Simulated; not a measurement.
# MoS2: the cost of one run

Program: an electronic-structure code. Level of theory: DFT PBE+D3(BJ), scalar-relativistic, plane waves, PAW. These are calculated values, not measurements.

1 further run of the same task is left out (it didn't finish).

## 1. The system as given

The structure is trigonal, space group P-3m1 (No. 164). Conventional cell: a = 3.513 Å, b = 3.513 Å, c = 32.000 Å, α = 90.00°, β = 90.00°, γ = 120.00°. Mo (site symmetry -3m) has 6 S at 2.52 Å as nearest neighbours. S (site symmetry 3m) is surrounded by 3 Mo at 2.52 Å.

Structure file:

```cif
data_structure
_symmetry_space_group_name_H-M 'P 1'
_symmetry_Int_Tables_number 1
_cell_length_a 3.5127
_cell_length_b 3.5127
_cell_length_c 32.0000
_cell_angle_alpha 90.000
_cell_angle_beta 90.000
_cell_angle_gamma 120.000
_cell_volume 341.94
loop_
_atom_site_label
_atom_site_type_symbol
_atom_site_fract_x
_atom_site_fract_y
_atom_site_fract_z
_atom_site_occupancy
Mo1 Mo 0.00000 0.00000 0.50000 1
S1 S 0.33333 0.66667 0.54655 1
S2 S 0.66667 0.33333 0.45345 1
```

## 6. Setting up the map

Atoms count from 1 in the order of the input.

The upper layer of a bilayer is slid over the lower one; relaxed at each slide: the heights of all atoms; the origin of the map has S6 above S2.

The axes are (1) slide of the upper layer along the first cell vector, from S6 above S2: 6 values from 0.000 to 0.833, periodic; (2) slide of the upper layer along the second cell vector, from S6 above S2: 6 values from 0.000 to 0.833, periodic.

Relaxed at each point: the heights of all atoms. Points are written as (first, second).

The two vectors of the plane (Å): (3.135, 0.000, 0.000); (-1.567, 2.715, 0.000).

(The set-up runs are not shown.)

## 7. Grid point (0/6, 0/6) of the map's two axes

input.yaml reads:

```yaml
crystal:
  lattice:
    - [3.1348060201, 0.0, 0.0]
    - [-1.56740301, 2.7148216493, 0.0]
    - [0.0, 0.0, 23.9377984851]
  atoms:
    - { symbol: Mo, position: [0.0, 0.0, 0.255221867] }
    - { symbol: S, position: [0.3333333333, 0.6666666667, 0.3224565219] }
    - { symbol: S, position: [0.6666666667, 0.3333333333, 0.1879872121] }
    - { symbol: Mo, position: [1.0, 1.0, 0.5376162253] }
    - { symbol: S, position: [0.6666666667, 0.3333333333, 0.6048508803] }
    - { symbol: S, position: [0.3333333333, 0.6666666667, 0.4703815704] }
basis:
  ecutwfc: 420
kpoints:
  mp_grid: { grid: [12, 12, 1] }
hamiltonian:
  xc: pbe
  dispersion: d3bj
scf:
  occupations: { method: gaussian, width: 0.1 }
output:
  forces: true
  eigenvalues: true
relax:
  adjacent_minimum: "off"
  f_tol: 0.003
  max_steps: 20
  constraints: [{ site: 2 }, { sites: [0, 1, 3, 4, 5], fix: xy }]
efield:
  axis: 3
  dipole_correction: true
  ramp_width: 0.04
```

The run is started by

```sh
$ dft run input.yaml --threads 1 --pin off --max-ram 3072MiB --backend cpu --events-out ev --progress --plain --runs-dir out
```

Q: Estimate wall time and peak memory on 1 thread of Arm Neoverse N1, shared host.

About 86 s, with a peak of 0.43 GiB.
